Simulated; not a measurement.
# Sc3InC: one candidate structure, part 2 of 2

Where does Sc3InC go from the start given, CeBPt3 type (P4mm, No. 99)?

DFT PBE, scalar-relativistic, plane waves, PAW. Earlier steps stand in the parts before.

### 4 The relaxation

File input.yaml:

```yaml
crystal:
  lattice:
    - [4.551994153, 0.0, 0.0]
    - [0.0, 4.551994153, 0.0]
    - [0.0, 0.0, 4.551994153]
  atoms:
    - { symbol: Sc, position: [0.5, 0.5, 0.0] }
    - { symbol: Sc, position: [0.0, 0.5, 0.5] }
    - { symbol: Sc, position: [0.5, 0.0, 0.5] }
    - { symbol: In, position: [0.0, 0.0, 0.0] }
    - { symbol: C, position: [0.5, 0.5, 0.5] }
basis:
  ecutwfc: 420
kpoints:
  mp_grid: { grid: [8, 8, 8] }
hamiltonian:
  xc: pbe
scf:
  occupations: { method: gaussian, width: 0.1 }
output:
  forces: true
  stress: true
  eigenvalues: true
relax:
  adjacent_minimum: "off"
  f_tol: 0.01
  max_steps: 80
  cell: { stress_tol: 0.05 }
```

On the command line:

```bash
$ dft run input.yaml --threads 1 --pin off --max-ram 2560MiB --backend cpu --events-out ev --progress --plain --runs-dir out
```

The log of the run (excerpt; [...] marks lines left out):

```text
Warning: RAYON_NUM_THREADS=1 ignored (pool sized by the plan → 1); use --threads N
[...]
Pseudopotentials: kind: paw
Pseudopotential: Sc, paw, valence charge 11, recommended cutoff 420 eV (normal), Sc.paw
Pseudopotential: In, paw, valence charge 13, recommended cutoff 420 eV (normal), In.paw
Pseudopotential: C, paw, valence charge 4, recommended cutoff 420 eV (normal), C.paw
Functional definition: PBE
[...]
Crystal: 5 atoms, lattice volume = 94.320 Å³
Basis set: ecut = 420 eV, 1839 PW (Γ), exchange–correlation on 64×64×64 points (8 copies of the dense FFT grid, shifted against one another)
Bands: 30, of which v1, the nominal top of the filled ones, is band 25 counted from 1 (24 counted from 0)
Symmetry: 48 space group operations
Space group: Pm-3m (ITA 221), of the structure as read, at distance tolerance 4.6e-5 Å
k-points: 35 of 512
[...]
--- Stress (GPa, compression-positive) ---
       -0.031729      -0.000000       0.000000
       -0.000000      -0.031729      -0.000000
        0.000000      -0.000000      -0.031729
  P = ⅓ Tr σ = -0.0317 GPa (-0.317 kbar)
--- Band table (eV; the first three rows and the last of 35) ---
[...]
--- Relaxed structure (2 steps of the walk, 2 accepted, 1 SCFs on fresh bases) ---
  F+E_penalty+E_count = -12259.62235433 eV   max|allowed force component| = 6.258e-30 eV/Å   (the final SCF, on the basis selected at the relaxed cell)
  cell:  # Å, volume = 94.4083 Å³
    - [4.553408971110024, 0.0, -3.209883240645393e-35]
    - [0.0, 4.553408971110024, 1.6049416203226965e-35]
    - [-1.6049416203226965e-35, -1.6049416203226965e-35, 4.553408971110024]
  atoms:
    - { symbol: Sc, position: [0.5, 0.5, 7.57495868077861e-39] }
    - { symbol: Sc, position: [4.0629323833266726e-38, 0.5, 0.5] }
    - { symbol: Sc, position: [0.5, -6.88632607343753e-40, 0.5] }
    - { symbol: In, position: [1.652718257624405e-38, 2.3413508649679077e-38, -2.754530429374008e-39] }
    - { symbol: C, position: [0.5, 0.5, 0.5] }
```

It took 18 s on 1 thread of Arm Neoverse V1, shared host; peak memory 0.41 GiB.

The steps of the relaxation:

| step | energy from step 1 (eV/cell) | largest force component (eV/Å) | pressure (GPa) | volume (Å³) |
| --- | --- | --- | --- | --- |
| 1 | 0.0000 | 0.0000 | 0.06 | 94.32 |
| 2 | 0.0000 | 0.0000 | -0.03 | 94.41 |
| 3 | 0.0000 | 0.0000 | -0.03 | 94.41 |

Step 1 is the start. Step 3 repeats the geometry before it on a plane-wave basis chosen anew for that cell, so its energy need not be comparable with the rows above.

|  | before | after | change |
| --- | --- | --- | --- |
| a (Å) | 4.552 | 4.553 | 0.0 % |
| b (Å) | 4.552 | 4.553 | 0.0 % |
| c (Å) | 4.552 | 4.553 | 0.0 % |
| volume (Å³/atom) | 18.86 | 18.88 | +0.1 % |
| shortest distance (Å) | 2.276 | 2.277 | 0.0 % |
| space group (0.01 Å) | Pm-3m | Pm-3m | same |

Forces and stress were held to the start's 48 operations: a distortion of lower symmetry was not tested.

### 5 Variant: mp_grid.grid [12, 12, 12], hubbard.sites [{species: Sc, l: d, u_eff: 3.0}], hubbard.double_counting fll

File input.yaml:

```yaml
crystal:
  lattice:
    - [4.5534089711, 0.0, 0.0]
    - [0.0, 4.5534089711, 0.0]
    - [0.0, 0.0, 4.5534089711]
  atoms:
    - { symbol: Sc, position: [0.5, 0.5, 0.0] }
    - { symbol: Sc, position: [0.0, 0.5, 0.5] }
    - { symbol: Sc, position: [0.5, 0.0, 0.5] }
    - { symbol: In, position: [0.0, 0.0, 0.0] }
    - { symbol: C, position: [0.5, 0.5, 0.5] }
basis:
  ecutwfc: 420
kpoints:
  mp_grid: { grid: [12, 12, 12] }
hamiltonian:
  xc: pbe
  hubbard: { sites: [{ species: Sc, l: d, u_eff: 3.0 }], double_counting: fll }
scf:
  occupations: { method: gaussian, width: 0.1 }
output:
  forces: true
  eigenvalues: true
  stress: true
```

On the command line:

```bash
$ dft run input.yaml --threads 1 --pin off --max-ram 2560MiB --backend cpu --events-out ev --progress --plain --runs-dir out
```

The log of the run (excerpt; [...] marks lines left out):

```text
Warning: RAYON_NUM_THREADS=1 ignored (pool sized by the plan → 1); use --threads N
Sc: projections on atomic orbitals take those of the free atom [Ne] 3s2 3p6 3d1 4s2, of charge +0.00 (hamiltonian.pseudopotentials.projection_atoms); the dataset's partial waves leave at most 3.7e-7 of an orbital's norm unspanned inside its sphere
In: projections on atomic orbitals take those of the free atom [Kr] 4d10 5s2 5p1, of charge +0.00 (hamiltonian.pseudopotentials.projection_atoms); the dataset's partial waves leave at most 3.8e-6 of an orbital's norm unspanned inside its sphere
C: projections on atomic orbitals take those of the free atom [He] 2s2 2p2, of charge +0.00 (hamiltonian.pseudopotentials.projection_atoms); the dataset's partial waves leave at most 3.7e-9 of an orbital's norm unspanned inside its sphere
[...]
[... 1 set-up line as earlier in the session ...]
[...]
SCF iter   9: F=-12253.366686 eV  HF=-12253.366686 eV  |F-HF|=2.40e-9  |Δ(HF+E_count)|=   5.33e-9  Δρ=4.68e-6  dr2=1.55e-8  ethr=2.00e-10  ⟨swp⟩=9.4  Hψ=10762  notcnv=0
[...]
SCF converged after 9 iterations
Free energy (F): -12253.366686 eV
[...]
E sigma→0 (E₀):  -12253.365950 eV
Entropy (-TS):   -0.001472 eV (-0.294 meV/atom)
Fermi energy:    11.448117 eV
[...]
--- Forces (eV/Å), atoms counted from 1 ---
  atom   1  Sc     0.00000000    -0.00000000     0.00000000
  atom   2  Sc     0.00000000     0.00000000     0.00000000
  atom   3  Sc     0.00000000    -0.00000000    -0.00000000
  atom   4  In    -0.00000000     0.00000000    -0.00000000
  atom   5  C      0.00000000    -0.00000000    -0.00000000
[...]
--- Stress (GPa, compression-positive) ---
        3.487606       0.000000       0.000000
       -0.000000       3.487606      -0.000000
        0.000000      -0.000000       3.487606
  P = ⅓ Tr σ = 3.4876 GPa (34.876 kbar)
--- Band table (eV; the first three rows and the last of 84) ---
[...]
Occupation matrices written to <dir>
```

Wall time 22 s (1 thread of Arm Neoverse V1, shared host); peak memory 0.69 GiB.

| run | ending | energy change | pressure (GPa) | gap (eV) | force (eV/Å) | cycles | time |
| --- | --- | --- | --- | --- | --- | --- | --- |
| step 4 | converged | 0 | 0.0 | 0.00 | 0.00 | - | 18 s |
| variant | converged | +1.25 eV/atom (Hubbard term changed: no physical gain or loss) | 3.5 | 0.00 | 0.00 | 9 | 22 s |

Changing the k-point mesh, Hubbard U and double counting of the Hubbard term moves the energy by +1.25 eV/atom, and the pressure goes from 0.0 to 3.5 GPa. The U term adds an energy of its own, so the shift says nothing about which run is better.

### 6 Results

The summary covers parts 1 to 2. Changes of volume or cell count from the first structure of part 1.

Formation energies count from the elements, computed with the same settings in runs not shown here.

```
                          quantity                                                                      value
                              cell  a = 4.553 Å, b = 4.553 Å, c = 4.553 Å, α = 90.00°, β = 90.00°, γ = 90.00°
                       space group                                                            Pm-3m (No. 221)
                            volume                                                              18.88 Å³/atom
                   gap on the mesh                                                               none (metal)
formation energy from the elements                                                             -0.680 eV/atom
```

**Reading.** The structure ended in another space group than at the start: P4mm to Pm-3m. With -0.68 eV/atom it lies under the elements, which doesn't yet make it stable against other compounds of them.
